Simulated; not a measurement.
# CuB2 (AlB2 type): a single-point run

The task is a single-point run on CuB2 (AlB2 type). The structure is shown as the input types it.

Computed with an electronic-structure code (DFT PBEsol, scalar-relativistic, plane waves, PAW, unless a step's input says otherwise).

## (1) The structure to begin with

It takes space group P6/mmm (No. 191, hexagonal). Conventional cell: a = 2.976 Å, b = 2.976 Å, c = 3.288 Å, α = 90.00°, β = 90.00°, γ = 120.00°. Cu (site symmetry 6/mmm) is surrounded by 12 B at 2.38 Å. B (site symmetry -6m2) has 3 B at 1.72 Å and 6 Cu at 2.38 Å as nearest neighbours.

Coordinates:

```cif
data_structure
_symmetry_space_group_name_H-M 'P 1'
_symmetry_Int_Tables_number 1
_cell_length_a 2.9764
_cell_length_b 2.9764
_cell_length_c 3.2884
_cell_angle_alpha 90.000
_cell_angle_beta 90.000
_cell_angle_gamma 120.000
_cell_volume 25.23
loop_
_atom_site_label
_atom_site_type_symbol
_atom_site_fract_x
_atom_site_fract_y
_atom_site_fract_z
_atom_site_occupancy
Cu1 Cu 0.00000 0.00000 0.00000 1
B1 B 0.33333 0.66667 0.50000 1
B2 B 0.66667 0.33333 0.50000 1
```

## (2) The calculation

input.yaml reads:

```yaml
crystal:
  lattice:
    - [2.976351757719, 2.886756370968e-11, 0.0]
    - [-1.488175878885, 2.577596232769, 0.0]
    - [0.0, 0.0, 3.288426781]
  atoms:
    - { symbol: Cu, position: [0.0, 0.0, 0.0] }
    - { symbol: B, position: [0.3333333333333, 0.6666666666667, 0.5] }
    - { symbol: B, position: [0.6666666666667, 0.3333333333333, 0.5] }
basis:
  ecutwfc: 420
  ecutrho_ratio: 4
kpoints:
  mp_grid: { grid: [12, 12, 10] }
hamiltonian:
  xc: pbesol
scf:
  occupations: { method: gaussian, width: 0.05 }
  mixing: { algorithm: broyden, beta: 1.5, ndim: 1, preconditioner: none }
  max_iter: 60
output:
  forces: true
  stress: true
```

Launch:

```console
$ dft run input.yaml --threads 4 --pin off --max-ram 4096MiB --backend cpu --events-out ev --progress --plain --runs-dir out
```

The program printed:

```text
Error: invalid value for `scf.mixing.beta`: must be finite and in (0, 1]; got 1.5
```

Wall time 0.02 s (4 threads, shared host); peak memory 0.06 GiB.

## (3) What went wrong

The program refused the input before any cycle. The line that matters: «invalid value for `scf.mixing.beta`: must be finite and in (0, 1]; got 1.5»

A value lies outside the range that the key allows.

What to do: set an allowed value.

## (4) Outcome

```
quantity               value
  ending             refused
   cause  value out of range
```

**Reading.** The run has to be repeated with the input mended.
